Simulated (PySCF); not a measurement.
# C2CeN2S2 (Ce(NCS)2): the cost of one run

The runs use PySCF 2.14.0; PBE0, Ce lcecp-0-SVP with ECP48, N def2-SVP, C def2-SVP, S def2-SVP; scalar-relativistic core potentials, no spin–orbit coupling.

1 further run of the same task is left out (for a known fault of the program).

### Step 1. Starting geometry

7 atoms, charge 0, spin multiplicity 1.

Bond lengths: Ce1–N2 2.574 Å, Ce1–N5 2.574 Å, N2–C3 1.190 Å, C3–S4 1.610 Å, N5–C6 1.190 Å, C6–S7 1.610 Å. Angles: N2–Ce1–N5 131.8°, Ce1–N2–C3 180.0°, N2–C3–S4 180.0°, Ce1–N5–C6 180.0°, N5–C6–S7 180.0°.

As a file:

```
Ce    0.00000    0.00000    0.00000
N     2.34920    0.00000    1.05140
C     3.43540    0.00000    1.53750
S     4.90500    0.00000    2.19510
N    -2.34920    0.00000    1.05140
C    -3.43540    0.00000    1.53750
S    -4.90500    0.00000    2.19510
```

Formal oxidation states: Ce +2. Each metal's 2 4f electrons lie in its core potential, so multiplicities, spins and levels count the valence alone. For divalent La, Ce, Gd or Lu the extra electron is normally 5d or 6s, so this core forces an excited configuration.

### Step 2. SCF at the start, singlet

File run.py (the lines that set the calculation):

```python
mol = gto.M(atom='''
Ce     0.00000     0.00000     0.00000
N      2.34920     0.00000     1.05140
C      3.43540     0.00000     1.53750
S      4.90500     0.00000     2.19510
N     -2.34920     0.00000     1.05140
C     -3.43540     0.00000     1.53750
S     -4.90500     0.00000     2.19510''',
    basis={'Ce': 'lcecp-0-SVP', 'N': 'def2-SVP', 'C': 'def2-SVP', 'S': 'def2-SVP'},
    ecp={'Ce': 'lcecp-0-SVP'},
    charge=0, spin=0)
mf = dft.RKS(mol, xc='PBE0')
mf.grids.atom_grid = (50, 194)  # f atoms: unpruned, at least (60, 302)
mf = mf.density_fit()  # fitting sets: Ce AutoAux, N def2-universal-JKFIT, C def2-universal-JKFIT, S def2-universal-JKFIT
mf.conv_tol = 1e-08; mf.max_cycle = 55
mf.kernel(dm0)  # dm0: free metal ions and neutral atoms
```

Started as:

```console
$ OMP_NUM_THREADS=2 python run.py
```

**Question.** How long does this run take on 2 threads of Arm Neoverse V1, shared host, and how much memory does it need?

About 4.9 s, with a peak of 0.62 GiB.
